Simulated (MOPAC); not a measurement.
# PM7 run of C3H9OSi− (SMILES C[Si](C)(C)[O-])

What is the vertical ionisation energy of C3H9OSi− at PM7? 

The results are computed with MOPAC 23.2.5.

7 further runs of the same task are left out: 7 set aside as unsound or not needed.

**1. Starting point**

The species is C3H9OSi− (14 atoms), meant as a singlet with charge -1. As SMILES, `C[Si](C)(C)[O-]`. Geometry: optimised at PM7.

Bond lengths: C1–Si2 1.936 Å, Si2–C3 1.936 Å, Si2–C4 1.936 Å, Si2–O5 1.482 Å, C1–H6 1.095 Å, C1–H7 1.092 Å, C1–H8 1.095 Å, C3–H9 1.095 Å, C3–H10 1.095 Å, C3–H11 1.092 Å, C4–H12 1.092 Å, C4–H13 1.095 Å, C4–H14 1.095 Å. Some angles: C1–Si2–C3 103.5°, C1–Si2–C4 103.5°, C1–Si2–O5 114.9°, C3–Si2–C4 103.5°, C3–Si2–O5 114.9°, C4–Si2–O5 114.9°, Si2–C1–H6 108.5°, Si2–C1–H7 111.9°, Si2–C1–H8 108.5°, Si2–C3–H9 108.5°.

**2. The harmonic vibrations at PM7**

File job.mop:

```
PM7 FORCE THERMO(200,600,200) CHARGE=-1 AUX(PRECISION=6) T=10M THREADS=1
C3H9OSi frequencies

C -1.662559 1 0.549362 1 0.167079 1
Si 0.195635 1 0.545722 1 -0.375844 1
C 1.152708 1 0.316056 1 1.291154 1
C 0.405461 1 -1.165369 1 -1.256618 1
O 0.614043 1 1.718217 1 -1.180323 1
H -1.849475 1 1.450576 1 0.760352 1
H -1.916506 1 -0.333992 1 0.756054 1
H -2.287190 1 0.581570 1 -0.731744 1
H 1.007179 1 1.213251 1 1.901859 1
H 2.219349 1 0.209356 1 1.067582 1
H 0.806298 1 -0.560237 1 1.842329 1
H 0.079090 1 -1.992293 1 -0.623077 1
H 1.461649 1 -1.296702 1 -1.514078 1
H -0.184999 1 -1.156042 1 -2.178780 1
```

Command:

```bash
mopac job.mop
```

job.out:

```text
MOPAC v23.2.5
PM7 CALCULATION RESULTS
[...]
           Empirical Formula: C3 H9 O Si  =    14 atoms
      MOLECULAR POINT GROUP   :   C3v
[...]
 DIPOLE           X         Y         Z       TOTAL
 POINT-CHG.   -10.731     1.816     2.487    11.164
 HYBRID        -0.121     0.154     0.210     0.287
 SUM          -10.852     1.970     2.698    11.355
          GRADIENT NORM =   0.01001
[...]
          ZERO POINT ENERGY      64.784 KCAL/MOL
[...]
 FREQUENCY            83.18         C  3 -- H 11         +11.3% (403.6%)      0.0%
[...]
 FREQUENCY            99.27         C  4 -- H 13         +16.6% (410.8%)      0.0%
[...]
 FREQUENCY          2674.78         C  1 -- H  7         +37.7% ( 63.2%)     99.4%
[...]
 FREQUENCY          2675.71         C  3 -- H 11         +21.3% ( 47.5%)     99.4%
[...]
 FREQUENCY          2749.65         C  3 -- H 11         +21.1% ( 44.1%)     98.1%
[...]
 FREQUENCY          2752.82         C  1 -- H  7         +11.6% ( 32.6%)     97.9%
[...]
   TEMP. (K)   PARTITION FUNCTION   H.O.F.    ENTHALPY  HEAT CAPACITY ENTROPY
                                   KCAL/MOL   CAL/MOLE    CAL/K/MOL  CAL/K/MOL
 298.00  VIB.     0.1675D+03                  3542.7140    22.9409    22.0647
         ROT.     0.4691D+05                   888.2803     2.9808    24.3553
         INT.     0.7858D+07                  4430.9943    25.9217    46.4200
         TRA.     0.8143D+27                  1480.4672     4.9680    39.3747
         TOT.                     -123.702    5911.4614    30.8897    85.7947
 200.00  VIB.     0.2283D+02                  1638.6458    15.9363    14.4096
         ROT.     0.2579D+05                   596.1613     2.9808    23.1666
[...]
           FORCE CONSTANT IN CARTESIAN COORDINATES (Millidynes/A)
    ATOM   CHEMICAL       X               Y               Z
   NUMBER   SYMBOL  FORCE CONSTANT  FORCE CONSTANT  FORCE CONSTANT
      1       C        4.362828        5.969271        6.007775
      2      Si        5.261220        5.672616        6.623454
      3       C        5.848323        4.483799        6.007752
      4       C        5.848180        5.801478        4.690216
      5       O        1.629292        2.314191        3.897161
      6       H        0.891380        1.059665        3.219369
      7       H        1.017043        1.629471        2.537905
      8       H        0.890978        3.666435        0.613001
      9       H        0.860320        1.090678        3.219415
     10       H        4.000590        0.556962        0.612863
[...]
 * JOB ENDED NORMALLY *
[...]
```

Wall time 0.28 s (1 thread of Arm Neoverse N1, shared host).

**3. Doublet neutral C3H9OSi: a single-point energy at PM7**

File mol.mop:

```
pm7 uhf disp 1scf aux(precision=9) threads=1
C3H9OSi, PM7

C     -1.662559 +1     0.549362 +1     0.167079 +1
Si     0.195635 +1     0.545722 +1    -0.375844 +1
C      1.152708 +1     0.316056 +1     1.291154 +1
C      0.405461 +1    -1.165369 +1    -1.256618 +1
O      0.614043 +1     1.718217 +1    -1.180323 +1
H     -1.849475 +1     1.450576 +1     0.760352 +1
H     -1.916506 +1    -0.333992 +1     0.756054 +1
H     -2.287190 +1     0.581570 +1    -0.731744 +1
H      1.007179 +1     1.213251 +1     1.901859 +1
H      2.219349 +1     0.209356 +1     1.067582 +1
H      0.806298 +1    -0.560237 +1     1.842329 +1
H      0.079090 +1    -1.992293 +1    -0.623077 +1
H      1.461649 +1    -1.296702 +1    -1.514078 +1
H     -0.184999 +1    -1.156042 +1    -2.178780 +1
```

Command:

```bash
mopac mol.mop
```

mol.out:

```text
MOPAC v23.2.5
PM7 CALCULATION RESULTS
[...]
           Empirical Formula: C3 H9 O Si  =    14 atoms
      MOLECULAR POINT GROUP   :   C3v
[...]
     SCF FIELD WAS ACHIEVED
[...]
                              SUM =        -42.98675 KCAL/MOL = FINAL HEAT OF FORMATION
          TOTAL ENERGY            =       -886.30178 EV
          ELECTRONIC ENERGY       =      -3156.87776 EV
          CORE-CORE REPULSION     =       2270.57598 EV
          COSMO AREA              =        133.78 SQUARE ANGSTROMS
          COSMO VOLUME            =        127.86 CUBIC ANGSTROMS
          IONIZATION POTENTIAL    =         10.045803 EV
          ALPHA SOMO LUMO (EV)    =        -10.473  1.101
          BETA  SOMO LUMO (EV)    =        -10.046 -2.950
          NO. OF ALPHA ELECTRONS  =         16
          NO. OF BETA  ELECTRONS  =         15
          MOLECULAR WEIGHT        =         89.1890         POINT GROUP:  C3v
[...]
                             CARTESIAN COORDINATES
   1    C       -1.662559000     0.549362000     0.167079000
   2   Si        0.195635000     0.545722000    -0.375844000
   3    C        1.152708000     0.316056000     1.291154000
   4    C        0.405461000    -1.165369000    -1.256618000
   5    O        0.614043000     1.718217000    -1.180323000
   6    H       -1.849475000     1.450576000     0.760352000
   7    H       -1.916506000    -0.333992000     0.756054000
   8    H       -2.287190000     0.581570000    -0.731744000
   9    H        1.007179000     1.213251000     1.901859000
  10    H        2.219349000     0.209356000     1.067582000
  11    H        0.806298000    -0.560237000     1.842329000
  12    H        0.079090000    -1.992293000    -0.623077000
  13    H        1.461649000    -1.296702000    -1.514078000
[...]
              NET ATOMIC CHARGES AND DIPOLE CONTRIBUTIONS
  ATOM NO.   TYPE          CHARGE      No. of ELECS.   s-Pop       p-Pop       d-Pop
    1          C          -0.513493        4.5135     1.05165     3.46185
    2         Si           0.265415        3.7346     0.74330     2.67293     0.31835
    3          C          -0.436157        4.4362     1.05772     3.37844
    4          C          -0.536291        4.5363     1.05022     3.48607
    5          O          -0.219677        6.2197     1.82159     4.39808
    6          H           0.156692        0.8433     0.84331
    7          H           0.158832        0.8412     0.84117
    8          H           0.160563        0.8394     0.83944
    9          H           0.161652        0.8383     0.83835
   10          H           0.162510        0.8375     0.83749
   11          H           0.168594        0.8314     0.83141
   12          H           0.156110        0.8439     0.84389
[...]
 DIPOLE           X         Y         Z       TOTAL
 POINT-CHG.    -0.194    -1.545     2.005     2.539
 HYBRID         0.039     0.189    -0.220     0.292
 SUM           -0.155    -1.356     1.785     2.247
[...]
                    (S**2)  =    0.773180
[...]
 * JOB ENDED NORMALLY *
[...]
```

Wall time 0.06 s (1 thread of Arm Neoverse N1, shared host).

**4. Outcome**

Level: PM7.

| quantity | value |
| --- | --- |
| run 2, PM7: heat of formation | -123.7 kcal/mol |
| doublet neutral C3H9OSi: total energy | -32.57099 Eh |
| doublet neutral C3H9OSi: dipole moment | 2.25 D |
| doublet neutral C3H9OSi: HOMO energy (over α and β) | -10.05 eV |
| doublet neutral C3H9OSi: LUMO energy (over α and β) | -2.95 eV |
| doublet neutral C3H9OSi: dispersion energy | -3.21 kJ/mol |
| doublet neutral C3H9OSi: heat of formation | -43.0 kcal/mol |
| doublet neutral C3H9OSi: ⟨S²⟩ | 0.773 |
| vertical detachment energy (to the doublet neutral) | 3.500 eV |

Removing an electron at fixed nuclei costs 3.50 eV (338 kJ/mol).
